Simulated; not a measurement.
# N₂ on a two-dimensional sheet of HfS₂ of the 1T type: a line through a two-coordinate scan

One line of a two-coordinate grid on N₂ on a two-dimensional sheet of HfS₂ of the 1T type (12 atoms of substrate and one adsorbate in a 2 × 2 cell): distance N13-N14 is varied, at height of the N2 axis above the plane of S5 = 1.76 Å.

Method: DFT PBE+D3(BJ), scalar-relativistic, plane waves, PAW.

17 further runs of the same task are left out: 1 that didn't finish, 16 set aside as unsound or not needed.

**1. Starting point**

The structure is monoclinic, space group Cm (No. 8). Conventional cell: a = 12.535 Å, b = 7.237 Å, c = 20.911 Å, α = 90.00°, β = 90.00°, γ = 90.00°. Around Hf (site symmetry m) lie 6 S at 2.55 Å. Hf (site symmetry 1) has 6 S at 2.55 Å as nearest neighbours. S (site symmetry m) is surrounded by 3 Hf at 2.55 Å. S (site symmetry 1) has 1 N at 2.43 Å and 3 Hf at 2.55 Å as nearest neighbours. Around S (site symmetry 1) lie 3 Hf at 2.55 Å. Only part of the 10 independent sites is listed.

As a file:

```cif
data_structure
_symmetry_space_group_name_H-M 'P 1'
_symmetry_Int_Tables_number 1
_cell_length_a 7.2369
_cell_length_b 7.2369
_cell_length_c 20.9111
_cell_angle_alpha 90.000
_cell_angle_beta 90.000
_cell_angle_gamma 120.000
_cell_volume 948.44
loop_
_atom_site_label
_atom_site_type_symbol
_atom_site_fract_x
_atom_site_fract_y
_atom_site_fract_z
_atom_site_occupancy
Hf1 Hf 0.00000 0.00000 0.26089 1
Hf2 Hf 0.00000 0.50000 0.26089 1
Hf3 Hf 0.50000 0.00000 0.26089 1
Hf4 Hf 0.50000 0.50000 0.26089 1
S1 S 0.16667 0.33333 0.33050 1
S2 S 0.16667 0.83333 0.33050 1
S3 S 0.66667 0.33333 0.33050 1
S4 S 0.66667 0.83333 0.33050 1
S5 S 0.33333 0.16667 0.19129 1
S6 S 0.33333 0.66667 0.19129 1
S7 S 0.83333 0.16667 0.19129 1
S8 S 0.83333 0.66667 0.19129 1
N1 N 0.26424 0.66667 0.41466 1
N2 N 0.40242 0.66667 0.41466 1
```

This is the geometry of the first run shown, built on a cell relaxed beforehand with the same method.

**2. What is varied**

Atoms count from 1 in the order of the input.

N2 lies flat over one site of a rigid substrate while its bond length and height are varied.

First coordinate, distance N13-N14: 8 values from 1.000 to 3.000 Å. Second coordinate, height of the N2 axis above the plane of S5: 8 values from 0.80 to 3.60 Å.

Nothing else is relaxed. Points are written as (first, second).

**3. The run at (1.000 Å, 1.76 Å)**

A dipole layer in the vacuum cancels the field that periodic copies would set up if the slab's two faces differ.

input.yaml reads:

```yaml
crystal:
  lattice:
    - [7.2368771685, -1.0e-10, 0.0]
    - [-3.6184385842, 6.2673194721, 0.0]
    - [0.0, 0.0, 20.9110906671]
  atoms:
    - { symbol: Hf, position: [0.0, 0.0, 0.2608924336] }
    - { symbol: Hf, position: [0.0, 0.5, 0.2608924336] }
    - { symbol: Hf, position: [0.5, 0.0, 0.2608924336] }
    - { symbol: Hf, position: [0.5, 0.5, 0.2608924336] }
    - { symbol: S, position: [0.1666666667, 0.3333333333, 0.3304988141] }
    - { symbol: S, position: [0.1666666667, 0.8333333333, 0.3304988141] }
    - { symbol: S, position: [0.6666666667, 0.3333333333, 0.3304988141] }
    - { symbol: S, position: [0.6666666667, 0.8333333333, 0.3304988141] }
    - { symbol: S, position: [0.3333333333, 0.1666666667, 0.1912860531] }
    - { symbol: S, position: [0.3333333333, 0.6666666667, 0.1912860531] }
    - { symbol: S, position: [0.8333333333, 0.1666666667, 0.1912860531] }
    - { symbol: S, position: [0.8333333333, 0.6666666667, 0.1912860531] }
    - { symbol: "N", position: [0.264242759, 0.6666666667, 0.4146646775] }
    - { symbol: "N", position: [0.4024239077, 0.6666666667, 0.4146646775] }
basis:
  ecutwfc: 420
kpoints:
  mp_grid: { grid: [6, 6, 1] }
hamiltonian:
  xc: pbe
  pseudopotentials: { kind: paw, paw: { folder: soft_1 } }
  dispersion: d3bj
scf:
  occupations: { method: gaussian, width: 0.05 }
output:
  forces: true
  eigenvalues: true
efield:
  axis: 3
  dipole_correction: true
  ramp_width: 0.04
```

Command:

```sh
> dft run input.yaml --threads 2 --pin off --max-ram 6144MiB --backend cpu --events-out ev --progress --plain --runs-dir out
```

The program printed:

```text
Warning: RAYON_NUM_THREADS=2 ignored (pool sized by the plan → 2); use --threads N
Engine: dft, aarch64-unknown-linux-gnu
Pseudopotentials: kind: paw
Pseudopotential: Hf, paw, valence charge 26, recommended cutoff 420 eV (normal), <dir>
Pseudopotential: S, paw, valence charge 6, recommended cutoff 420 eV (normal), <dir>
Pseudopotential: N, paw, valence charge 5, recommended cutoff 420 eV (normal), <dir>
Functional definition: PBE
  parameter kappa = 0.804
  parameter beta = 0.06672455060314922
  exchange = pbe_x(kappa = kappa, mu = beta*pi^2/3)
  correlation = pbe_c(beta = beta)
Crystal: 14 atoms, lattice volume = 948.440 Å³
Basis set: ecut = 420 eV, 18441 PW (Γ), exchange–correlation on 100×100×288 points (8 copies of the dense FFT grid, shifted against one another)
Bands: 98, of which v1, the nominal top of the filled ones, is band 81 counted from 1 (80 counted from 0)
Symmetry: 2 space group operations
Space group: Cm (ITA 8), of the structure as read, at distance tolerance 9.8e-5 Å
k-points: 13 of 36 (time reversal used)
Non-local potential: Hf, projectors of the file, l = 0: 3, l = 1: 2, l = 2: 2, l = 3: 3
Non-local potential: S, projectors of the file, l = 0: 2, l = 1: 2, l = 2: 1
Non-local potential: N, projectors of the file, l = 0: 2, l = 1: 2, l = 2: 1
PAW form: soft (Blöchl's): semilocal exchange-correlation on the pseudo side does not see the compensation charge
PAW one-centre angular grid: Hf, 590 points (default); XC on 64 Gauss nodes
PAW one-centre angular grid: S, 110 points (default); XC on 64 Gauss nodes
PAW one-centre angular grid: N, 110 points (default); XC on 64 Gauss nodes
Initial density: superposition of atomic densities (neutral atoms: chi_scale 0, normalization atom)
Initial wavefunctions: pseudopotential atomic-orbital guess
Functional: x = pbe(κ = 0.804, μ = 0.2195149727645171), c = pbe(β = 0.06672455060314922)
SCF iter   1: F=—  HF=-70897.875261 eV  |F-HF|=—  |Δ(HF+E_count)|=         —  Δρ=3.91e-2  dr2=1.61e1  ethr=3.10e-3  p=-0.000 e·Å  D=-1.33e-6 V/Å  ΔV_dip=0.00 eV  dr2_dipole=1.34e-4  V_vac-E_F(+/−)=6.81/6.81 eV  ⟨swp⟩=6.6  Hψ=5796  notcnv=0  defer=20
efield: sawtooth ramp at fractional position 0.7830 (placed from the atoms, in the widest stretch of the axis that holds none; the zero of the levels goes with the place), width 0.0400; the density the first Hamiltonian is built on has a dipole p = -0.000 e·Å; the dipole correction subtracts the counter field D = -1.33e-6 V/Å, which shifts the + side's vacuum level by +0.00 eV against the − side's; the planar-averaged density in the ramp window peaks in size at 3.8e-6 e/Å³
preconditioner: auto → Resta (q_TF=auto, 2.032 Å⁻¹)  ε∞=2.4  [insulator: Δε(μ)=2.053 eV  Ē_g=11.437 eV  σ=0.050 eV  W_gap=1.00  n_scr=138 (ndim 8)  ℏωp=13.6 eV  f_vac=0.673  D(μ)=0.00/eV (n_scr^D=0)  ε∞_Penn≈2.4  vacuum switching on, ρ_ref=9.5e-3 e/Å³]
SCF iter   2: F=—  HF=-70893.140187 eV  |F-HF|=—  |Δ(HF+E_count)|=    4.74e0  Δρ=1.51e-2  dr2=1.86e0  ethr=3.10e-3  p=-0.003 e·Å  D=-5.19e-4 V/Å  ΔV_dip=0.01 eV  dr2_dipole=4.69e-3  V_vac-E_F(+/−)=6.43/6.42 eV  ⟨swp⟩=3.0  Hψ=2452  notcnv=0  defer=152
SCF iter   3: F=—  HF=-70892.796052 eV  |F-HF|=—  |Δ(HF+E_count)|=   3.44e-1  Δρ=6.88e-3  dr2=3.45e-1  ethr=1.15e-3  p=0.059 e·Å  D=1.12e-2 V/Å  ΔV_dip=-0.23 eV  dr2_dipole=1.61e-3  V_vac-E_F(+/−)=5.76/5.99 eV  ⟨swp⟩=3.0  Hψ=2449  notcnv=0  defer=152
SCF iter   4: F=—  HF=-70892.760527 eV  |F-HF|=—  |Δ(HF+E_count)|=   3.55e-2  Δρ=2.69e-3  dr2=5.38e-2  ethr=2.13e-4  p=0.038 e·Å  D=7.21e-3 V/Å  ΔV_dip=-0.15 eV  dr2_dipole=4.32e-3  V_vac-E_F(+/−)=5.70/5.85 eV  ⟨swp⟩=3.0  Hψ=2218  notcnv=0  defer=152
SCF iter   5: F=—  HF=-70892.772471 eV  |F-HF|=—  |Δ(HF+E_count)|=   1.19e-2  Δρ=1.16e-3  dr2=7.90e-2  ethr=3.32e-5  p=0.112 e·Å  D=2.13e-2 V/Å  ΔV_dip=-0.45 eV  dr2_dipole=1.82e-2  V_vac-E_F(+/−)=5.48/5.92 eV  ⟨swp⟩=3.0  Hψ=2334  notcnv=0  defer=152
SCF iter   6: F=—  HF=-70892.761768 eV  |F-HF|=—  |Δ(HF+E_count)|=   1.07e-2  Δρ=2.67e-4  dr2=9.01e-4  ethr=3.32e-5  p=0.064 e·Å  D=1.21e-2 V/Å  ΔV_dip=-0.25 eV  dr2_dipole=7.03e-5  V_vac-E_F(+/−)=5.55/5.80 eV  ⟨swp⟩=2.5  Hψ=1531  notcnv=0  defer=152
SCF iter   7: F=—  HF=-70892.761770 eV  |F-HF|=—  |Δ(HF+E_count)|=   1.23e-6  Δρ=1.57e-4  dr2=1.19e-4  ethr=5.56e-7  p=0.067 e·Å  D=1.27e-2 V/Å  ΔV_dip=-0.27 eV  dr2_dipole=1.04e-7  V_vac-E_F(+/−)=5.53/5.80 eV  ⟨swp⟩=2.0  Hψ=2005  notcnv=0  defer=152
SCF iter   8: F=—  HF=-70892.761826 eV  |F-HF|=—  |Δ(HF+E_count)|=   5.59e-5  Δρ=3.93e-5  dr2=1.29e-5  ethr=7.37e-8  p=0.066 e·Å  D=1.26e-2 V/Å  ΔV_dip=-0.26 eV  dr2_dipole=1.75e-7  V_vac-E_F(+/−)=5.53/5.80 eV  ⟨swp⟩=2.0  Hψ=1967  notcnv=0  defer=152
SCF iter   9: F=—  HF=-70892.761699 eV  |F-HF|=—  |Δ(HF+E_count)|=   1.26e-4  Δρ=1.23e-5  dr2=2.16e-6  ethr=7.94e-9  p=0.066 e·Å  D=1.27e-2 V/Å  ΔV_dip=-0.26 eV  dr2_dipole=7.98e-9  V_vac-E_F(+/−)=5.53/5.80 eV  ⟨swp⟩=2.0  Hψ=2175  notcnv=0  defer=152
SCF iter  10: F=—  HF=-70892.761699 eV  |F-HF|=—  |Δ(HF+E_count)|=   6.24e-8  Δρ=5.61e-6  dr2=6.21e-7  ethr=1.33e-9  p=0.066 e·Å  D=1.27e-2 V/Å  ΔV_dip=-0.26 eV  dr2_dipole=6.81e-10  V_vac-E_F(+/−)=5.53/5.79 eV  ⟨swp⟩=2.0  Hψ=2175  notcnv=0  defer=152
SCF iter  11: F=-70892.761699 eV  HF=-70892.761699 eV  |F-HF|=9.31e-10  |Δ(HF+E_count)|=   1.23e-7  Δρ=1.04e-6  dr2=1.35e-8  ethr=6.17e-11  p=0.066 e·Å  D=1.27e-2 V/Å  ΔV_dip=-0.26 eV  dr2_dipole=1.54e-10  V_vac-E_F(+/−)=5.53/5.79 eV  ⟨swp⟩=17.7  Hψ=8638  notcnv=0
SCF 1 converged in 11 iterations: F = -70892.761699 eV  dr2 = 1.35e-8
SCF converged after 11 iterations
Free energy (F): -70892.761699 eV
Harris-Foulkes:  -70892.761699 eV  (|F-HF|=9.31e-10)
Internal energy: -70892.761699 eV  (E = F + TS)
E sigma→0 (E₀):  -70892.761699 eV
Fermi energy:    -1.320726 eV
Dipole field:    D = 0.012665 V/Å  (p = 0.066384 e·Å, saw-weighted, corrected)
Work function:   Φ+ = 5.5298 eV   Φ− = 5.7947 eV
Levels:          The Fermi level and band energies are counted from a zero that moves with the ramp; work functions are not
--- Per-component energies (eV) ---
  E_band       = -2595.434775
  E_kinetic    = 2723.749291
  E_local      = -150717.926298  (includes V_loc(G=0)·N_el)
  E_nonlocal   = 599.179208
  E_hartree    = 73491.519962
  E_xc         = -1891.521579
  E_vxc        = -1824.511025  (∫ρ·V_xc dr)
  E_paw        = -35918.901257  (= ΣΔE_a)
  E_vpaw       = -360.367035  (= ΣTr[D̂ρ^β])
  E_aug_tail   = 0.002221  (compensation charges beyond the density's cutoff)
  E_efield     = 0.000420  (sawtooth field / dipole correction)
  E_vefield    = 1.399137  (∫n·V_field dr)
  E_ewald      = 40824.162715
  E_disp       = -3.026383  (pairwise vdW)
  E_smearing   = -0.000000  (= −TS)
  E_closure    = 0.000000  (closes the sum)
  Σ components = -70892.761699   (vs F -70892.761699, Δ=0.00e0)
--- Forces (eV/Å), atoms counted from 1 ---
  atom   1  Hf    -0.00000000    -0.00004698    -0.09465814
  atom   2  Hf    -0.06813423    -0.03612630    -0.26426137
  atom   3  Hf    -0.00000000    -0.05060203    -0.06305533
  atom   4  Hf     0.06813423    -0.03612630    -0.26426137
  atom   5  S     -0.00000000    -0.64946559    -0.60866628
  atom   6  S     -0.59329966     0.57555245    -1.11439211
  atom   7  S      0.00000000     0.01230422     0.06482925
  atom   8  S      0.59329966     0.57555245    -1.11439211
  atom   9  S     -0.00991799     0.07946989    -0.03446725
  atom  10  S     -0.00000000    -0.00279501     0.04991174
  atom  11  S      0.00991799     0.07946989    -0.03446725
  atom  12  S     -0.00000000    -0.01801218     0.05130648
  atom  13  N    -21.79903342    -0.26459231     1.71329853
  atom  14  N     21.79903342    -0.26459231     1.71329853
  max |Σ_I F_I| component: 2.34e-5 eV/Å
--- Band table (eV; the first three rows and the last of 13) ---
  k-point 0: bands = ["-63.8360", "-63.8323", "-63.7907", "-63.7834", "-32.5746", "-32.5606", "-32.5416", "-32.4790", "-32.4504", "-32.4256", "-32.4142", "-32.4139", "-32.4059", "-32.3933", "-32.3565", "-32.3385", "-25.5397", "-14.8239", "-13.9633", "-13.9039", "-13.8939", "-13.8875", "-13.7661", "-13.7600", "-13.7563", "-13.7510", "-13.7488", "-13.7476", "-13.7469", "-13.7445", "-13.7421", "-13.7358", "-13.7296", "-13.7279", "-13.7199", "-13.7134", "-13.7127", "-13.7106", "-13.7058", "-13.7057", "-13.7049", "-13.7033", "-13.7002", "-13.6998", "-13.6959", "-13.6944", "-13.6873", "-13.6832", "-13.6704", "-13.2156", "-13.0393", "-13.0255", "-13.0048", "-8.9382", "-8.8076", "-8.5416", "-6.9345", "-6.6949", "-6.6666", "-6.4212", "-5.5318", "-4.9169", "-4.8824", "-4.7662", "-4.5198", "-4.5054", "-4.3353", "-4.3312", "-4.3262", "-4.2388", "-4.1394", "-4.0689", "-3.2165", "-3.2165", "-3.0844", "-2.9640", "-2.9518", "-2.9479", "-2.3907", "-1.9415", "-1.8939", "-0.7476", "-0.7024", "-0.6308", "0.1676", "0.1738", "0.8893", "2.2714", "2.2846", "2.2974", "2.3660", "2.3784", "2.3980", "3.1129", "3.2273", "3.4553", "3.7738", "3.9747"]
  k-point 1: bands = ["-63.8359", "-63.8323", "-63.7908", "-63.7834", "-32.5681", "-32.5480", "-32.5329", "-32.4770", "-32.4504", "-32.4275", "-32.4154", "-32.4152", "-32.4116", "-32.3991", "-32.3697", "-32.3403", "-25.5397", "-14.7476", "-13.9566", "-13.9137", "-13.9040", "-13.8902", "-13.7882", "-13.7843", "-13.7660", "-13.7600", "-13.7600", "-13.7547", "-13.7507", "-13.7481", "-13.7471", "-13.7464", "-13.7444", "-13.7417", "-13.7356", "-13.7221", "-13.7196", "-13.7118", "-13.7075", "-13.7060", "-13.7059", "-13.7009", "-13.6966", "-13.6947", "-13.6877", "-13.6833", "-13.6279", "-13.6265", "-13.5874", "-13.2264", "-13.1087", "-13.0757", "-13.0469", "-8.9367", "-8.7879", "-8.5450", "-6.8765", "-6.5588", "-6.5070", "-6.2875", "-5.5105", "-5.0330", "-5.0077", "-4.8751", "-4.5914", "-4.4782", "-4.3093", "-4.3081", "-4.2630", "-4.1987", "-4.0962", "-4.0330", "-3.3423", "-3.3030", "-3.1891", "-3.1734", "-2.9951", "-2.9693", "-2.4606", "-2.2467", "-2.1365", "-0.5971", "-0.4372", "-0.3745", "0.1998", "0.4170", "1.0544", "2.1168", "2.1179", "2.1580", "2.3118", "2.3188", "2.3652", "3.0826", "3.2729", "3.3434", "3.6613", "3.9240"]
  k-point 2: bands = ["-63.8358", "-63.8323", "-63.7908", "-63.7834", "-32.5535", "-32.5139", "-32.5094", "-32.4726", "-32.4504", "-32.4390", "-32.4321", "-32.4222", "-32.4084", "-32.4082", "-32.4037", "-32.3441", "-25.5397", "-14.5380", "-14.0199", "-13.9338", "-13.9043", "-13.8941", "-13.8471", "-13.8186", "-13.7919", "-13.7657", "-13.7599", "-13.7563", "-13.7506", "-13.7478", "-13.7467", "-13.7454", "-13.7441", "-13.7413", "-13.7355", "-13.7201", "-13.7120", "-13.7098", "-13.7081", "-13.7065", "-13.7060", "-13.7014", "-13.6971", "-13.6953", "-13.6885", "-13.6833", "-13.6087", "-13.5116", "-13.4586", "-13.2764", "-13.2312", "-13.1681", "-13.1519", "-8.9338", "-8.7517", "-8.5523", "-6.7945", "-6.2018", "-6.1212", "-5.8732", "-5.4160", "-5.2000", "-5.1524", "-5.0927", "-4.7839", "-4.3980", "-4.3802", "-4.3445", "-4.2620", "-4.2210", "-4.0338", "-3.9955", "-3.8571", "-3.7813", "-3.3780", "-3.1890", "-3.1293", "-2.9537", "-2.7223", "-2.5098", "-2.1804", "-0.4587", "0.0392", "0.1744", "0.2477", "0.9330", "1.4286", "1.6418", "1.6482", "1.8551", "2.1036", "2.2747", "2.3326", "3.0281", "3.0285", "3.3523", "3.5965", "3.6347"]
  k-point 12: bands = ["-63.8341", "-63.8340", "-63.7904", "-63.7838", "-32.5253", "-32.5121", "-32.4916", "-32.4786", "-32.4650", "-32.4609", "-32.4242", "-32.4200", "-32.4155", "-32.4051", "-32.3849", "-32.3754", "-25.5397", "-14.3589", "-14.1046", "-13.9595", "-13.9125", "-13.8765", "-13.8640", "-13.8359", "-13.8145", "-13.7630", "-13.7627", "-13.7505", "-13.7495", "-13.7483", "-13.7480", "-13.7471", "-13.7469", "-13.7211", "-13.7192", "-13.7160", "-13.7152", "-13.7137", "-13.7078", "-13.7056", "-13.7040", "-13.7023", "-13.7004", "-13.6977", "-13.6932", "-13.6795", "-13.6158", "-13.5011", "-13.3758", "-13.3239", "-13.2820", "-13.2508", "-13.1536", "-8.9727", "-8.7142", "-8.5448", "-6.7508", "-5.9266", "-5.7405", "-5.5984", "-5.3995", "-5.2912", "-5.2363", "-5.1268", "-4.9247", "-4.8211", "-4.5100", "-4.4188", "-4.2435", "-4.1774", "-4.0444", "-3.9590", "-3.8637", "-3.7577", "-3.6602", "-3.3206", "-3.1759", "-2.9143", "-2.8101", "-2.5842", "-2.3120", "-0.1190", "0.1573", "0.3565", "0.7377", "0.8841", "1.1777", "1.3791", "1.5830", "1.8514", "2.0509", "2.1938", "2.3917", "2.9442", "3.1554", "3.2681", "3.4569", "3.4829"]
```

It took 2.5 min on 2 threads of Arm Neoverse N1, shared host; peak memory 1.7 GiB.

From the log: gap on the mesh 1.15 eV; ionisation potential 6.10 eV (top face), 6.37 eV (bottom face); electron affinity 4.96 eV (top face), 5.22 eV (bottom face); dipole along +c 0.066 e·Å per cell.

**4. Point (1.100 Å, 1.76 Å)**

Changes to input.yaml since step 3:

```diff
@@ -18,4 +18,4 @@
     - { symbol: S, position: [0.8333333333, 0.6666666667, 0.1912860531] }
-    - { symbol: "N", position: [0.264242759, 0.6666666667, 0.4146646775] }
-    - { symbol: "N", position: [0.4024239077, 0.6666666667, 0.4146646775] }
+    - { symbol: "N", position: [0.2573337016, 0.6666666667, 0.4146646775] }
+    - { symbol: "N", position: [0.4093329651, 0.6666666667, 0.4146646775] }
 basis:
```

Command:

```sh
> dft run input.yaml --threads 2 --pin off --max-ram 6144MiB --backend cpu --events-out ev --progress --plain --runs-dir out
```

The program printed, shortened:

```text
[...]
SCF converged after 11 iterations
Free energy (F): -70893.762374 eV
[...]
E sigma→0 (E₀):  -70893.762374 eV
Fermi energy:    -1.369201 eV
Dipole field:    D = 0.007143 V/Å  (p = 0.037439 e·Å, saw-weighted, corrected)
Work function:   Φ+ = 5.6528 eV   Φ− = 5.8021 eV
Levels:          The Fermi level and band energies are counted from a zero that moves with the ramp; work functions are not
[...]
  atom   2  Hf    -0.06086731    -0.06975589    -0.27771195
  atom   3  Hf    -0.00000000    -0.06394403    -0.04091377
  atom   4  Hf     0.06086731    -0.06975589    -0.27771195
  atom   5  S     -0.00000000    -0.63447792    -0.60410214
  atom   6  S     -0.50327151     0.56660143    -1.07336453
  atom   7  S      0.00000000     0.01422684     0.06089808
  atom   8  S      0.50327151     0.56660143    -1.07336453
[...]
--- Band table (eV; the first three rows and the last of 13) ---
[...]
```

Wall time 2.4 min (2 threads of Arm Neoverse N1, shared host); peak memory 1.7 GiB.

From the log: gap on the mesh 1.11 eV; ionisation potential 6.21 eV (top face), 6.36 eV (bottom face); electron affinity 5.10 eV (top face), 5.25 eV (bottom face); dipole along +c 0.037 e·Å per cell.

(Continued in part 2 of 4.)
